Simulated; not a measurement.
**ZrC4: a trial structure relaxed**

Aim: relax a trial structure of ZrC4 and see where it ends.

Computed with an electronic-structure code (DFT PBE, scalar-relativistic, plane waves, PAW, unless a step's input says otherwise).

### Step 1. The system as given

Symmetry: I4/mmm, No. 139, tetragonal system. The conventional cell has a = 3.856 Å, b = 3.856 Å, c = 9.304 Å, α = 90.00°, β = 90.00°, γ = 90.00°. Zr (site symmetry 4/mmm) is surrounded by 16 C at 2.94 to 3.02 Å. C (site symmetry -4m2) has 8 C at 2.29 to 2.73 Å and 4 Zr at 3.02 Å in its first shell of neighbours. Around C (site symmetry 4mm) lie 5 C at 2.18 to 2.29 Å and 4 Zr at 2.94 Å.

Structure file:

```
Zr C
1.0
    -1.92813    1.92813    4.65190
     1.92813   -1.92813    4.65190
     1.92813    1.92813   -4.65190
Zr C
1 4
Direct
  0.00000 0.00000 0.00000
  0.75000 0.25000 0.50000
  0.25000 0.75000 0.50000
  0.38299 0.38299 0.00000
  0.61701 0.61701 0.00000
```

Recipe of the guess: species swapped into a database cell of SrGa4 (I4/mmm, No. 139), with Zr on the Sr sites and C on the Ga sites. Lengths come from tabulated atomic sizes and are only a guess.

### Step 2. A first look at the guess

Contents of input.yaml:

```yaml
crystal:
  lattice:
    - [-1.92813167, 1.92813167, 4.65189808]
    - [1.92813167, -1.92813167, 4.65189808]
    - [1.92813167, 1.92813167, -4.65189808]
  atoms:
    - { symbol: Zr, position: [0.0, 0.0, 0.0] }
    - { symbol: C, position: [0.75, 0.25, 0.5] }
    - { symbol: C, position: [0.25, 0.75, 0.5] }
    - { symbol: C, position: [0.38299, 0.38299, 0.0] }
    - { symbol: C, position: [0.61701, 0.61701, 0.0] }
basis:
  ecutwfc: 420
kpoints:
  mp_grid: { grid: [6, 6, 6] }
hamiltonian:
  xc: pbe
scf:
  occupations: { method: gaussian, width: 0.1 }
  lower_state_search: "off"
output:
  forces: true
  stress: true
  eigenvalues: true
```

Launch:

```console
dft run input.yaml --threads 1 --pin off --max-ram 2560MiB --backend cpu --events-out ev --progress --plain --runs-dir out
```

What it wrote, cut to the lines that bear on the results:

```text
Warning: RAYON_NUM_THREADS=1 ignored (pool sized by the plan → 1); use --threads N
[...]
Pseudopotentials: kind: paw
Pseudopotential: Zr, paw, valence charge 12, recommended cutoff 420 eV (normal), Zr.paw
Pseudopotential: C, paw, valence charge 4, recommended cutoff 420 eV (normal), C.paw
Functional definition: PBE
[...]
Crystal: 5 atoms, lattice volume = 69.177 Å³
Basis set: ecut = 420 eV, 1347 PW (Γ), exchange–correlation on 80×80×80 points (8 copies of the dense FFT grid, shifted against one another)
Bands: 19, of which v1, the nominal top of the filled ones, is band 14 counted from 1 (13 counted from 0)
Symmetry: 16 space group operations
Space group: I4/mmm (ITA 139), of the structure as read, at distance tolerance 4.1e-5 Å
[...]
Fermi energy:    8.293106 eV
[...]
--- Forces (eV/Å), atoms counted from 1 ---
  atom   1  Zr     0.00000000     0.00000000    -0.00000000
  atom   2  C     -0.00000000     0.00000000     0.00000000
  atom   3  C     -0.00000000     0.00000000     0.00000000
  atom   4  C      0.00000000    -0.00000000     0.25441628
  atom   5  C      0.00000000    -0.00000000    -0.25441628
[...]
--- Stress (GPa, compression-positive) ---
      -31.659147       0.000000      -0.000000
        0.000000     -31.659147       0.000000
        0.000000       0.000000     -38.236621
  P = ⅓ Tr σ = -33.8516 GPa (-338.516 kbar)
--- Band table (eV; the first three rows and the last of 30) ---
  k-point 0: bands = ["-42.3081", "-20.1927", "-20.1663", "-20.1663", "-5.3281", "-0.4082", "0.1254", "0.8519", "4.0837", "4.0837", "6.0186", "6.5273", "6.5273", "7.8593", "8.0463", "9.5054", "10.0284", "10.4686", "10.4686"]
[...]
```

Wall time 0.93 s (1 thread of AMD EPYC 9R45 (Zen 5), shared host); peak memory 0.42 GiB.

The probe gives pressure -33.9 GPa, largest force 0.25 eV/Å, gap on this mesh none (metal). A guess like this is first relaxed loosely on the coarse mesh.

### Step 3. Coarse relaxation

Edit input.yaml of step 2 so:

```diff
@@ -24 +24,6 @@
   eigenvalues: true
+relax:
+  adjacent_minimum: "off"
+  f_tol: 0.04
+  max_steps: 70
+  cell: { stress_tol: 0.4 }
```

Launch:

```console
dft run input.yaml --threads 1 --pin off --max-ram 2560MiB --backend cpu --events-out ev --progress --plain --runs-dir out
```

What it wrote:

```text
Warning: RAYON_NUM_THREADS=1 ignored (pool sized by the plan → 1); use --threads N
Engine: dft, x86_64-unknown-linux-gnu
[... 4 set-up lines as earlier in the session ...]
  parameter kappa = 0.804
  parameter beta = 0.06672455060314922
  exchange = pbe_x(kappa = kappa, mu = beta*pi^2/3)
  correlation = pbe_c(beta = beta)
Crystal: 5 atoms, lattice volume = 69.177 Å³
Basis set: ecut = 420 eV, 1347 PW (Γ), exchange–correlation on 80×80×80 points (8 copies of the dense FFT grid, shifted against one another)
Bands: 19, of which v1, the nominal top of the filled ones, is band 14 counted from 1 (13 counted from 0)
[... 2 set-up lines as earlier in the session ...]
k-points: 30 of 216
Non-local potential: Zr, projectors of the file, l = 0: 3, l = 1: 2, l = 2: 2, l = 3: 2
Non-local potential: C, projectors of the file, l = 0: 2, l = 1: 2, l = 2: 1
PAW form: soft (Blöchl's): semilocal exchange-correlation on the pseudo side does not see the compensation charge
PAW one-centre angular grid: Zr, 590 points (default); XC on 64 Gauss nodes
PAW one-centre angular grid: C, 110 points (default); XC on 64 Gauss nodes
Initial density: superposition of atomic densities (neutral atoms: chi_scale 0, normalization atom), corrected by the library's trained network
Initial wavefunctions: pseudopotential atomic-orbital guess
Functional: x = pbe(κ = 0.804, μ = 0.2195149727645171), c = pbe(β = 0.06672455060314922)
SCF iter   1: F=—  HF=-5171.842505 eV  |F-HF|=—  |Δ(HF+E_count)|=         —  Δρ=5.83e-3  dr2=3.00e-2  ethr=1.77e-3  ⟨swp⟩=4.1  Hψ=2268  notcnv=0
preconditioner: auto → Kerker (q_TF=auto, 2.347 Å⁻¹)  [metal: Δε(μ)=0.043 eV  Ē_g=6.560 eV  σ=0.100 eV  W_gap=0.23  n_scr=14 (ndim 8)  ℏωp=20.0 eV  f_vac=0.000  D(μ)=3.32/eV (n_scr^D=32)]
SCF iter   2: F=—  HF=-5171.837586 eV  |F-HF|=—  |Δ(HF+E_count)|=   4.92e-3  Δρ=2.33e-3  dr2=3.55e-3  ethr=1.07e-4  ⟨swp⟩=1.0  Hψ=810  notcnv=0
SCF iter   3: F=—  HF=-5171.837448 eV  |F-HF|=—  |Δ(HF+E_count)|=   1.38e-4  Δρ=5.37e-4  dr2=1.09e-4  ethr=1.27e-5  ⟨swp⟩=2.0  Hψ=743  notcnv=0
SCF iter   4: F=—  HF=-5171.837499 eV  |F-HF|=—  |Δ(HF+E_count)|=   5.06e-5  Δρ=8.48e-5  dr2=3.98e-6  ethr=3.89e-7  ⟨swp⟩=2.4  Hψ=892  notcnv=0
SCF iter   5: F=—  HF=-5171.837504 eV  |F-HF|=—  |Δ(HF+E_count)|=   5.28e-6  Δρ=1.82e-5  dr2=1.96e-7  ethr=1.42e-8  ⟨swp⟩=2.4  Hψ=896  notcnv=0
SCF iter   6: F=-5171.837504 eV  HF=-5171.837504 eV  |F-HF|=4.68e-9  |Δ(HF+E_count)|=   3.64e-8  Δρ=4.56e-6  dr2=2.14e-8  ethr=3.57e-10  ⟨swp⟩=5.0  Hψ=1747  notcnv=0
SCF 1 converged in 6 iterations: F = -5171.837504 eV  dr2 = 2.14e-8
relax step   1: F+E_penalty+E_count = -5171.83750415 eV  Δ(F+E_penalty+E_count) = +0.000e0 eV  max|allowed force component| = 2.544e-1 eV/Å  Δτ_max = 0.0000 Å  P = -33.852 GPa  Ω = 69.177 Å³  (6 SCF iters, dr2 threshold 1.00e-7 eV, accepted)
Crystal: 5 atoms, lattice volume = 60.653 Å³
Basis set: ecut = 420 eV, 1195 PW (Γ), exchange–correlation on 80×80×80 points (8 copies of the dense FFT grid, shifted against one another)
Initial density: handed on by an earlier stage of this run
Initial wavefunctions: those handed on with the density
iter 1 solved again at ethr=2.07e-4 eV; its pass at ethr=3.10e-3 eV (dr2=5.78e-2 eV) is discarded
SCF iter   1: F=—  HF=-5173.640055 eV  |F-HF|=—  |Δ(HF+E_count)|=         —  Δρ=5.69e-3  dr2=5.78e-2  ethr=2.07e-4  ⟨swp⟩=1.0  Hψ=3586  notcnv=0
preconditioner: auto → Kerker (q_TF=auto, 2.399 Å⁻¹)  [metal: Δε(μ)=0.030 eV  Ē_g=7.197 eV  σ=0.100 eV  W_gap=0.17  n_scr=10 (ndim 8)  ℏωp=21.3 eV  f_vac=0.000  D(μ)=3.91/eV (n_scr^D=36)]
SCF iter   2: F=—  HF=-5173.632626 eV  |F-HF|=—  |Δ(HF+E_count)|=   7.43e-3  Δρ=2.85e-3  dr2=5.80e-3  ethr=2.06e-4  ⟨swp⟩=1.8  Hψ=637  notcnv=0
SCF iter   3: F=—  HF=-5173.631747 eV  |F-HF|=—  |Δ(HF+E_count)|=   8.79e-4  Δρ=1.35e-3  dr2=1.93e-3  ethr=2.07e-5  ⟨swp⟩=1.3  Hψ=642  notcnv=0
SCF iter   4: F=—  HF=-5173.631370 eV  |F-HF|=—  |Δ(HF+E_count)|=   3.77e-4  Δρ=3.52e-4  dr2=5.78e-5  ethr=6.88e-6  ⟨swp⟩=2.2  Hψ=802  notcnv=0
SCF iter   5: F=—  HF=-5173.631382 eV  |F-HF|=—  |Δ(HF+E_count)|=   1.20e-5  Δρ=1.60e-4  dr2=2.34e-5  ethr=2.06e-7  ⟨swp⟩=2.0  Hψ=804  notcnv=0
SCF iter   6: F=-5173.631380 eV  HF=-5173.631379 eV  |F-HF|=8.79e-8  |Δ(HF+E_count)|=   2.23e-6  Δρ=2.54e-5  dr2=2.53e-7  ethr=1.79e-9  ⟨swp⟩=3.4  Hψ=2387  notcnv=0
the search or the solves at the SCF's close seem to have found levels that the self-consistency loop had missed (the run counts 2). By its estimate they hold under 1e-12 electrons; where the run keeps them, the occupations were computed again with them
SCF 2 converged in 6 iterations: F = -5173.631380 eV  dr2 = 2.53e-7
relax step   2: F+E_penalty+E_count = -5173.63137953 eV  Δ(F+E_penalty+E_count) = -1.794e0 eV  max|allowed force component| = 4.764e-1 eV/Å  Δτ_max = 0.0112 Å  P = -31.559 GPa  Ω = 60.653 Å³  energy of the carried Pulay correction = +1.499e-2 eV  (6 SCF iters, dr2 threshold 5.00e-7 eV, accepted)
Crystal: 5 atoms, lattice volume = 53.848 Å³
Basis set: ecut = 420 eV, 1047 PW (Γ), exchange–correlation on 80×80×80 points (8 copies of the dense FFT grid, shifted against one another)
iter 1 solved again at ethr=1.06e-4 eV; its pass at ethr=3.10e-3 eV (dr2=2.97e-2 eV) is discarded
SCF iter   1: F=—  HF=-5174.988576 eV  |F-HF|=—  |Δ(HF+E_count)|=         —  Δρ=5.78e-3  dr2=2.92e-2  ethr=1.06e-4  ⟨swp⟩=1.0  Hψ=3656  notcnv=0
preconditioner: auto → Kerker (q_TF=auto, 2.447 Å⁻¹)  [metal: Δε(μ)=0.087 eV  Ē_g=7.864 eV  σ=0.100 eV  W_gap=0.45  n_scr=10 (ndim 8)  ℏωp=22.6 eV  f_vac=0.000  D(μ)=2.94/eV (n_scr^D=32)]
SCF iter   2: F=—  HF=-5174.984558 eV  |F-HF|=—  |Δ(HF+E_count)|=   4.02e-3  Δρ=3.11e-3  dr2=4.86e-3  ethr=1.04e-4  ⟨swp⟩=2.0  Hψ=628  notcnv=0
SCF iter   3: F=—  HF=-5174.983995 eV  |F-HF|=—  |Δ(HF+E_count)|=   5.62e-4  Δρ=1.17e-3  dr2=7.42e-4  ethr=1.74e-5  ⟨swp⟩=2.0  Hψ=779  notcnv=0
SCF iter   4: F=—  HF=-5174.983913 eV  |F-HF|=—  |Δ(HF+E_count)|=   8.20e-5  Δρ=2.54e-4  dr2=2.76e-5  ethr=2.65e-6  ⟨swp⟩=2.6  Hψ=837  notcnv=0
SCF iter   5: F=—  HF=-5174.983919 eV  |F-HF|=—  |Δ(HF+E_count)|=   5.98e-6  Δρ=1.24e-4  dr2=9.71e-6  ethr=9.85e-8  ⟨swp⟩=2.0  Hψ=808  notcnv=0
SCF iter   6: F=-5174.983918 eV  HF=-5174.983918 eV  |F-HF|=5.91e-8  |Δ(HF+E_count)|=   7.13e-7  Δρ=1.82e-5  dr2=1.07e-7  ethr=1.79e-9  ⟨swp⟩=3.1  Hψ=2226  notcnv=0
SCF 3 converged in 6 iterations: F = -5174.983918 eV  dr2 = 1.07e-7
relax step   3: F+E_penalty+E_count = -5174.98391837 eV  Δ(F+E_penalty+E_count) = -1.353e0 eV  max|allowed force component| = 1.219e0 eV/Å  Δτ_max = 0.0285 Å  P = -26.092 GPa  Ω = 53.848 Å³  energy of the carried Pulay correction = +2.846e-2 eV  (6 SCF iters, dr2 threshold 5.00e-7 eV, accepted)
[... 11 lines left out ...]
relax step   4: F+E_penalty+E_count = -5176.12882374 eV  Δ(F+E_penalty+E_count) = -1.145e0 eV  max|allowed force component| = 2.788e0 eV/Å  Δτ_max = 0.0805 Å  P = -16.217 GPa  Ω = 48.510 Å³  energy of the carried Pulay correction = +4.012e-2 eV  (6 SCF iters, dr2 threshold 5.00e-7 eV, accepted)
[... 10 lines left out ...]
relax step   5: F+E_penalty+E_count = -5176.92858097 eV  Δ(F+E_penalty+E_count) = -7.998e-1 eV  max|allowed force component| = 2.541e0 eV/Å  Δτ_max = 0.1701 Å  P = +10.582 GPa  Ω = 43.988 Å³  energy of the carried Pulay correction = +5.085e-2 eV  (6 SCF iters, dr2 threshold 5.00e-7 eV, accepted)
[... 11 lines left out ...]
relax step   6: F+E_penalty+E_count = -5177.04833422 eV  Δ(F+E_penalty+E_count) = -1.198e-1 eV  max|allowed force component| = 1.239e0 eV/Å  Δτ_max = 0.0187 Å  P = -1.849 GPa  Ω = 45.910 Å³  energy of the carried Pulay correction = +4.619e-2 eV  (6 SCF iters, dr2 threshold 5.00e-7 eV, accepted)
[... 11 lines left out ...]
relax step   7: F+E_penalty+E_count = -5177.07457736 eV  Δ(F+E_penalty+E_count) = -2.624e-2 eV  max|allowed force component| = 2.422e-1 eV/Å  Δτ_max = 0.0270 Å  P = -1.183 GPa  Ω = 46.310 Å³  energy of the carried Pulay correction = +4.524e-2 eV  (6 SCF iters, dr2 threshold 5.00e-7 eV, accepted)
[... 12 lines left out ...]
relax step   8: F+E_penalty+E_count = -5177.07641125 eV  Δ(F+E_penalty+E_count) = -1.834e-3 eV  max|allowed force component| = 4.362e-2 eV/Å  Δτ_max = 0.0034 Å  P = +0.027 GPa  Ω = 46.097 Å³  energy of the carried Pulay correction = +4.574e-2 eV  (6 SCF iters, dr2 threshold 5.00e-7 eV, accepted)
[... 13 lines left out ...]
relax step   9: F+E_penalty+E_count = -5177.07647486 eV  Δ(F+E_penalty+E_count) = -6.360e-5 eV  max|allowed force component| = 2.699e-3 eV/Å  Δτ_max = 0.0007 Å  P = +0.005 GPa  Ω = 46.082 Å³  energy of the carried Pulay correction = +4.578e-2 eV  (6 SCF iters, dr2 threshold 1.19e-7 eV, accepted)
Basis set: ecut = 420 eV, 901 PW (Γ), exchange–correlation on 64×64×64 points (8 copies of the dense FFT grid, shifted against one another)
Initial wavefunctions: pseudopotential atomic-orbital guess (no wavefunctions were taken with the density)
iter 1 solved again at ethr=1.09e-7 eV; its pass at ethr=3.10e-3 eV (dr2=3.05e-5 eV) is discarded
SCF iter   1: F=—  HF=-5177.065531 eV  |F-HF|=—  |Δ(HF+E_count)|=         —  Δρ=6.13e-4  dr2=2.46e-5  ethr=1.09e-7  ⟨swp⟩=3.4  Hψ=3975  notcnv=0
preconditioner: auto → Kerker (q_TF=auto, 2.511 Å⁻¹)  [metal: Δε(μ)=0.033 eV  Ē_g=9.046 eV  σ=0.100 eV  W_gap=0.18  n_scr=10 (ndim 8)  ℏωp=24.5 eV  f_vac=0.000  D(μ)=1.74/eV (n_scr^D=14)]
SCF iter   2: F=—  HF=-5177.065579 eV  |F-HF|=—  |Δ(HF+E_count)|=   4.81e-5  Δρ=3.28e-4  dr2=6.15e-6  ethr=8.80e-8  ⟨swp⟩=2.0  Hψ=874  notcnv=0
SCF iter   3: F=—  HF=-5177.065597 eV  |F-HF|=—  |Δ(HF+E_count)|=   1.73e-5  Δρ=2.23e-5  dr2=6.86e-8  ethr=2.19e-8  ⟨swp⟩=2.0  Hψ=873  notcnv=0
SCF iter   4: F=—  HF=-5177.065597 eV  |F-HF|=—  |Δ(HF+E_count)|=   2.29e-7  Δρ=1.19e-6  dr2=3.78e-10  ethr=2.45e-10  ⟨swp⟩=2.2  Hψ=841  notcnv=0
iter 5 did not close the SCF: its close was put off for the readings that it lacked (scf_convergence_deferred on its scf_iter line)
SCF iter   5: F=-5177.065597 eV  HF=-5177.065597 eV  |F-HF|=6.37e-12  |Δ(HF+E_count)|=  1.91e-11  Δρ=2.24e-7  dr2=2.05e-11  ethr=1.35e-12  ⟨swp⟩=2.0  Hψ=987  notcnv=0
SCF iter   6: F=-5177.065597 eV  HF=-5177.065597 eV  |F-HF|=1.82e-12  |Δ(HF+E_count)|=  9.09e-13  Δρ=4.78e-8  dr2=1.10e-12  ethr=1.00e-12  ⟨swp⟩=2.0  Hψ=1453  notcnv=0
SCF 10 converged in 6 iterations: F = -5177.065597 eV  dr2 = 1.10e-12
relax step  10: F+E_penalty+E_count = -5177.06559691 eV  Δ(F+E_penalty+E_count) = +1.088e-2 eV  max|allowed force component| = 3.470e-3 eV/Å  Δτ_max = 0.0000 Å  P = -0.344 GPa  Ω = 46.082 Å³  stress off target by 3.53e-1 GPa  SCF on the basis re-selected at this cell (its energy is not comparable with the rows above)  (6 SCF iters)
basis re-selected at this cell: Δ(F+E_penalty+E_count) = +1.088e-2 eV, ΔP = -0.348 GPa vs the last step (what re-selecting the basis moved, of the pressure what is left beyond the Pulay correction that the steps carried, after the strain that the cell walked since its last selection, with what the two solves' SCF thresholds leave and, on support functions, any second-order correction that the steps lacked; it is no measure of the basis error at this ecutwfc). The dense FFT grid was sized anew with the basis: this SCF ran on 32×32×32 points, the steps before it on 40×40×40, so part of this shift can come from that change (see relax.cell in the input reference). This SCF's stress stands 3.53e-1 GPa from its target on what of the cell is left free (relax.cell.stress_tol is 4.00e-1 GPa) and its largest allowed force component is 3.47e-3 eV/Å (relax.f_tol is 4.00e-2 eV/Å): within both
SCF converged after 6 iterations
Free energy (F): -5177.065597 eV
Harris-Foulkes:  -5177.065597 eV  (|F-HF|=1.82e-12)
Internal energy: -5177.056898 eV  (E = F + TS)
E sigma→0 (E₀):  -5177.061247 eV
Entropy (-TS):   -0.008699 eV (-1.740 meV/atom)
Fermi energy:    14.094313 eV
--- Per-component energies (eV) ---
  E_band       = -7.830555
  E_kinetic    = 667.545669
  E_local      = -753.327257  (includes V_loc(G=0)·N_el)
  E_nonlocal   = 190.424099
  E_hartree    = 206.545257
  E_xc         = -351.167063
  E_vxc        = -425.665562  (∫ρ·V_xc dr)
  E_paw        = -3345.445943  (= ΣΔE_a)
  E_vpaw       = -99.898056  (= ΣTr[D̂ρ^β])
  E_aug_tail   = 0.000038  (compensation charges beyond the density's cutoff)
  E_ewald      = -1791.631698
  E_smearing   = -0.008699  (= −TS)
  E_closure    = 0.000000  (closes the sum)
  Σ components = -5177.065597   (vs F -5177.065597, Δ=0.00e0)
--- Forces (eV/Å), atoms counted from 1 ---
  atom   1  Zr    -0.00000000     0.00000000     0.00000000
  atom   2  C      0.00000000     0.00000000     0.00000000
  atom   3  C      0.00000000     0.00000000     0.00000000
  atom   4  C      0.00000000     0.00000000    -0.00346999
  atom   5  C     -0.00000000     0.00000000     0.00346999
  max |Σ_I F_I| component: 2.22e-16 eV/Å
--- Stress (GPa, compression-positive) ---
       -0.352750      -0.000000       0.000000
       -0.000000      -0.352750       0.000000
        0.000000       0.000000      -0.325575
  P = ⅓ Tr σ = -0.3437 GPa (-3.437 kbar)
--- Band table (eV; the first three rows and the last of 30) ---
  k-point 0: bands = ["-35.4964", "-13.5151", "-13.5151", "-13.4402", "-3.4322", "1.4837", "5.3692", "7.3475", "8.7409", "8.7409", "9.6418", "9.6418", "10.0277", "14.7898", "15.1795", "15.6192", "16.2833", "17.3862", "17.3862"]
  k-point 1: bands = ["-35.4831", "-13.6306", "-13.5938", "-13.4207", "-2.8791", "1.7097", "4.9524", "5.2828", "8.0588", "8.1975", "9.3205", "11.6011", "12.5213", "13.7871", "14.7323", "15.3900", "16.6634", "17.2358", "18.0660"]
  k-point 2: bands = ["-35.4568", "-13.7926", "-13.7491", "-13.3839", "-2.1792", "2.2715", "3.6541", "4.6870", "7.3291", "7.5554", "9.2214", "11.2910", "14.1539", "14.5219", "15.0975", "15.3456", "16.9244", "17.4874", "17.7219"]
  k-point 29: bands = ["-35.4946", "-13.5250", "-13.5230", "-13.5230", "-2.5524", "-0.3108", "6.5189", "8.0045", "8.0045", "8.3008", "12.6741", "13.3588", "13.6703", "13.6703", "13.7381", "13.7381", "13.8588", "14.1306", "15.6067"]
--- Relaxed structure (9 steps of the walk, 9 accepted, 1 SCFs on fresh bases) ---
  F+E_penalty+E_count = -5177.06559691 eV   max|allowed force component| = 3.470e-3 eV/Å   (the final SCF, on the basis selected at the relaxed cell)
  cell:  # Å, volume = 46.0817 Å³
    - [-1.706150128760483, 1.706150128760483, 3.957623291704897]
    - [1.706150128760483, -1.706150128760483, 3.957623291704897]
    - [1.706150128760483, 1.706150128760483, -3.957623291704897]
  atoms:
    - { symbol: Zr, position: [-5.407145635844134e-19, -5.407145635844137e-19, -2.790559828381347e-34] }
    - { symbol: C, position: [0.75, 0.24999999999999997, 0.5] }
    - { symbol: C, position: [0.24999999999999997, 0.75, 0.5] }
    - { symbol: C, position: [0.41537575487958067, 0.41537575487958067, 2.896849237895172e-35] }
    - { symbol: C, position: [0.5846242451204191, 0.5846242451204191, 3.749246486394643e-34] }
```

Wall time 9.6 s (1 thread of AMD EPYC 9R45 (Zen 5), shared host); peak memory 0.44 GiB.

Relaxation path:

```
step  E - E(step 1) (eV/cell)  largest force component (eV/Å)  pressure (GPa)  volume (Å³)
   1                   0.0000                          0.2544          -33.85        69.18
   2                  -1.7939                          0.4764          -31.56        60.65
   3                  -3.1464                          1.2187          -26.09        53.85
   4                  -4.2913                          2.7881          -16.22        48.51
   5                  -5.0911                          2.5411           10.58        43.99
   6                  -5.2108                          1.2387           -1.85        45.91
   7                  -5.2371                          0.2422           -1.18        46.31
   8                  -5.2389                          0.0436            0.03        46.10
   9                  -5.2390                          0.0027            0.00        46.08
  10                  -5.2281                          0.0035           -0.34        46.08
```

Step 1 is the start. Step 10 repeats the geometry before it on a plane-wave basis chosen anew for that cell, so its energy need not be comparable with the rows above.

Lengths and angles in the start's conventional setting:

|  | before | after | change |
| --- | --- | --- | --- |
| a (Å) | 3.856 | 3.412 | -11.5 % |
| b (Å) | 3.856 | 3.412 | -11.5 % |
| c (Å) | 9.304 | 7.915 | -14.9 % |
| volume (Å³/atom) | 13.84 | 9.22 | -33.4 % |
| shortest distance (Å) | 2.177 | 1.340 | -38.5 % |
| space group (0.01 Å) | I4/mmm | I4/mmm | same |

Forces and stress were held to the start's 16 operations: a distortion of lower symmetry was not tested.

### Step 4. Spin check on a coarse mesh

Contents of input.yaml:

```yaml
crystal:
  lattice:
    - [-1.7061501288, 1.7061501288, 3.9576232917]
    - [1.7061501288, -1.7061501288, 3.9576232917]
    - [1.7061501288, 1.7061501288, -3.9576232917]
  atoms:
    - { symbol: Zr, position: [0.0, 0.0, 0.0], spin: 1.0 }
    - { symbol: C, position: [0.75, 0.25, 0.5] }
    - { symbol: C, position: [0.25, 0.75, 0.5] }
    - { symbol: C, position: [0.4153757549, 0.4153757549, 0.0] }
    - { symbol: C, position: [0.5846242451, 0.5846242451, 0.0] }
basis:
  ecutwfc: 420
kpoints:
  mp_grid: { grid: [8, 8, 8] }
hamiltonian:
  xc: pbe
scf:
  occupations: { method: gaussian, width: 0.1 }
  lower_state_search: "off"
output:
  forces: true
  stress: true
  eigenvalues: true
  populations: true
magnetization:
  spin_polarized: true
```

Launch:

```console
dft run input.yaml --threads 1 --pin off --max-ram 2560MiB --backend cpu --events-out ev --progress --plain --runs-dir out
```

What it wrote, cut to the lines that bear on the results:

```text
[...]
SCF converged after 15 iterations
Magnetization: -0.0000 μB (14.0000 up, 14.0000 down)
Absolute magnetization: 0.0000 μB (∫|ρ↑−ρ↓|, with the PAW one-centre terms)
Spin contamination: 0.0000 ħ² per cell (⟨S²⟩ above its minimum at these occupations)
[...]
--- Löwdin populations: 5 sites ---
  site symbol       q [e]    m [muB]
     0     Zr     11.0796    -0.0000
     1      C      4.2758    -0.0000
     2      C      4.2758    -0.0000
     3      C      4.1176     0.0000
     4      C      4.1176     0.0000
  spilling = 0.004768 (of n_electrons = 28.000000)
```

It took 4.4 s on 1 thread of AMD EPYC 9R45 (Zen 5), shared host; peak memory 0.44 GiB.

Per atom:

```tsv
atom	Löwdin electrons
Zr1	11.08
C2	4.28
C3	4.28
C4	4.12
C5	4.12
```

The same cell is solved with trial moments on Zr. The largest site moment that stays is 0.00 μB and the cell's total 0.00 μB. The workflow keeps spin only above 0.25 μB on a site, so the next run goes without spin.

(Continued in part 2 of 2.)
